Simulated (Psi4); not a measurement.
**ZnH2O2 (SMILES [OH][Zn][OH]): TPSS/def2-SVPD**

Aim: the vertical singlet–triplet gap of ZnH2O2 at TPSS/def2-SVPD, from 2 runs. 

The calculation is run with Psi4 1.11.

3 further runs of the same task are left out: 2 that didn't finish, 1 set aside as unsound or not needed.

## (1) The structure to begin with

ZnH2O2 has 5 atoms, charge 0, and is taken as a singlet. As SMILES, `[OH][Zn][OH]`. The coordinates come from a PBE0-D4/def2-TZVP relaxation.

Bond lengths: O1–Zn2 1.765 Å, Zn2–O3 1.765 Å, O1–H4 0.959 Å, O3–H5 0.959 Å. Angles: O1–Zn2–O3 174.6°, Zn2–O1–H4 115.0°, Zn2–O3–H5 115.0°.

## (2) A single-point energy at TPSS/def2-SVPD

Input file calc.py:

```python
import psi4

psi4.set_memory(1600000000)
psi4.set_num_threads(1)
psi4.set_output_file('output.dat', False)

geom = psi4.geometry("""
O     -0.713000    -0.275500    -1.616200
Zn     0.044300    -0.184300    -0.024000
O      0.834800    -0.256800     1.552900
H     -1.554400     0.177900    -1.691600
H      1.438200     0.465000     1.737600
symmetry c1
no_reorient
no_com
""")

options = {'basis': 'def2-SVPD', 'puream': True, 'e_convergence': 1e-09, 'd_convergence': 1e-08, 'scf_type': 'pk', 'dft_radial_points': 99, 'dft_spherical_points': 590}
psi4.set_options(options)

result, w = psi4.energy("TPSS", molecule=geom, return_wfn=True)
print(f'TPSS energy: {result:.10f} Eh')
```

Run with:

```
python calc.py
```

output.dat:

```text
[...]
  Running in c1 symmetry.
[...]
  Nuclear repulsion =  178.092009488127701
[...]
  Multiplicity = 1
[...]
  Nalpha       = 24
  Nbeta        = 24
[...]
    Number of basis functions: 96
[...]
   @RKS iter   1: -1928.74153798092721   -1.02459e+00   2.50526e-02 DIIS/ADIIS
[...]
   @RKS iter  13: -1930.75768332894495   -4.54747e-12   4.92248e-09 DIIS
[...]
    Orbital Energies [Eh]
    ---------------------
    Doubly Occupied:
       1A   -346.361837     2A    -41.834684     3A    -36.843264
       4A    -36.843233     5A    -36.840444     6A    -18.891682
       7A    -18.891617     8A     -4.702959     9A     -3.113160
      10A     -3.113103    11A     -3.110252    12A     -0.891456
      13A     -0.881392    14A     -0.496205    15A     -0.460451
      16A     -0.449630    17A     -0.440666    18A     -0.440510
      19A     -0.403019    20A     -0.379315    21A     -0.294757
      22A     -0.283474    23A     -0.254686    24A     -0.254330
[...]
  @RKS Final Energy: -1930.75768332894495
   => Energetics <=
    Nuclear Repulsion Energy =            178.0920094881277009
    One-Electron Energy =               -3044.2910451114044008
    Two-Electron Energy =                1024.4886745197645723
    DFT Exchange-Correlation Energy =     -89.0473222254326657
    Empirical Dispersion Energy =           0.0000000000000000
    VV10 Nonlocal Energy =                  0.0000000000000000
    Total Energy =                      -1930.7576833289449496
[...]
 Multipole Moments:
 ------------------------------------------------------------------------------------
     Multipole            Electronic (a.u.)      Nuclear  (a.u.)        Total (a.u.)
 ------------------------------------------------------------------------------------
 L = 1.  Multiply by 2.5417464519 to convert [e a0] to [Debye]
 Dipole X            :         -4.2706290            4.1332090           -0.1374201
 Dipole Y            :         17.9590628          -17.2806006            0.6784622
 Dipole Z            :          2.2938069           -2.2306327            0.0631742
 Magnitude           :                                                    0.6951160
[...]
```

Standard output:

```text
TPSS energy: -1930.7576833289 Eh
```

It took 20 s on 1 thread of Intel Xeon 6975P-C (Granite Rapids), shared host; peak memory 0.77 GiB.

## (3) The triplet: energy and forces at UTPSS/def2-SVPD

Input file h2o2zn.inp:

```
memory 1600 mb

molecule system {
  0 3
  O     -0.713000    -0.275500    -1.616200
  Zn     0.044300    -0.184300    -0.024000
  O      0.834800    -0.256800     1.552900
  H     -1.554400     0.177900    -1.691600
  H      1.438200     0.465000     1.737600
  symmetry c1
}

set {
  basis def2-SVPD
  reference uks
  puream true
  e_convergence 1e-09
  d_convergence 1e-08
  scf_type pk
  dft_radial_points 99
  dft_spherical_points 590
  maxiter 200
}

energy_value, wavefunction = gradient('tpss', return_wfn=True)
oeprop(wavefunction, 'QUADRUPOLE', 'DIPOLE', 'LOWDIN_CHARGES')
print_variables()
```

Run with:

```
psi4 -i h2o2zn.inp -o h2o2zn.out -n 1
```

h2o2zn.out (excerpt; [...] marks lines left out):

```text
[...]
  Running in c1 symmetry.
[...]
  Nuclear repulsion =  178.092009488127701
[...]
  Multiplicity = 3
[...]
  Nalpha       = 25
  Nbeta        = 23
[...]
    Number of basis functions: 96
[...]
   @UKS iter   1: -1928.45883612362059   -7.41885e-01   2.51721e-02 DIIS/ADIIS
[...]
   @UKS iter  48: -1930.57596427808335   -3.43334e-11   8.90391e-09 DIIS
[...]
   @S^2 Observed:                2.004222954E+00
[...]
  @UKS Final Energy: -1930.57596427808335
   => Energetics <=
    Nuclear Repulsion Energy =            178.0920094881277009
    One-Electron Energy =               -3043.0258641730142699
    Two-Electron Energy =                1023.3173030310291551
    DFT Exchange-Correlation Energy =     -88.9594126242256635
    Empirical Dispersion Energy =           0.0000000000000000
    VV10 Nonlocal Energy =                  0.0000000000000000
    Total Energy =                      -1930.5759642780833474
[...]
  -Total Gradient:
     Atom            X                  Y                   Z
    ------   -----------------  -----------------  -----------------
       1       -0.001513115198     0.010690858063     0.053647317139
       2        0.001303003790    -0.006364834678    -0.000581038674
       3       -0.004666438919     0.019770082490    -0.050822922954
       4        0.028544675996    -0.007185477071     0.003450013093
       5       -0.023668212445    -0.016910213034    -0.005693343491
[...]
 Multipole Moments:
 ------------------------------------------------------------------------------------
     Multipole            Electronic (a.u.)      Nuclear  (a.u.)        Total (a.u.)
 ------------------------------------------------------------------------------------
 L = 1.  Multiply by 2.5417464519 to convert [e a0] to [Debye]
 Dipole X            :          0.1631318           -0.1857750           -0.0226432
 Dipole Y            :         -0.8053293            0.9176193            0.1122900
 Dipole Z            :         -0.0748872            0.0852491            0.0103619
 Magnitude           :                                                    0.1150179
 L = 2.  Multiply by 1.3450342976 to convert [e a0^2] to [Debye ang]
 Quadrupole XX       :        -68.7083844           50.3022747          -18.4061097
 Quadrupole XY       :         -1.1343492            1.4978092            0.3634600
[...]
```

It took 1.8 min on 1 thread of Intel Xeon 6975P-C (Granite Rapids), shared host; peak memory 0.78 GiB.

## (4) Results

Level: TPSS/def2-SVPD.

| quantity | value |
| --- | --- |
| singlet: total energy | -1930.75768 Eh |
| singlet: dipole moment | 1.77 D |
| singlet: HOMO energy | -6.92 eV |
| singlet: LUMO energy | -1.86 eV |
| singlet: HOMO–LUMO gap | 5.06 eV |
| triplet: total energy | -1930.57596 Eh |
| triplet: dipole moment | 0.29 D |
| triplet: HOMO energy (highest over α and β) | -2.78 eV |
| triplet: ⟨S²⟩ | 2.004 |
| triplet: largest force on an atom | 2.814 eV/Å |
| vertical energy of the triplet above the singlet | 4.945 eV |

**Reading.** At this shape the triplet lies 4.94 eV (114 kcal/mol) above the singlet.
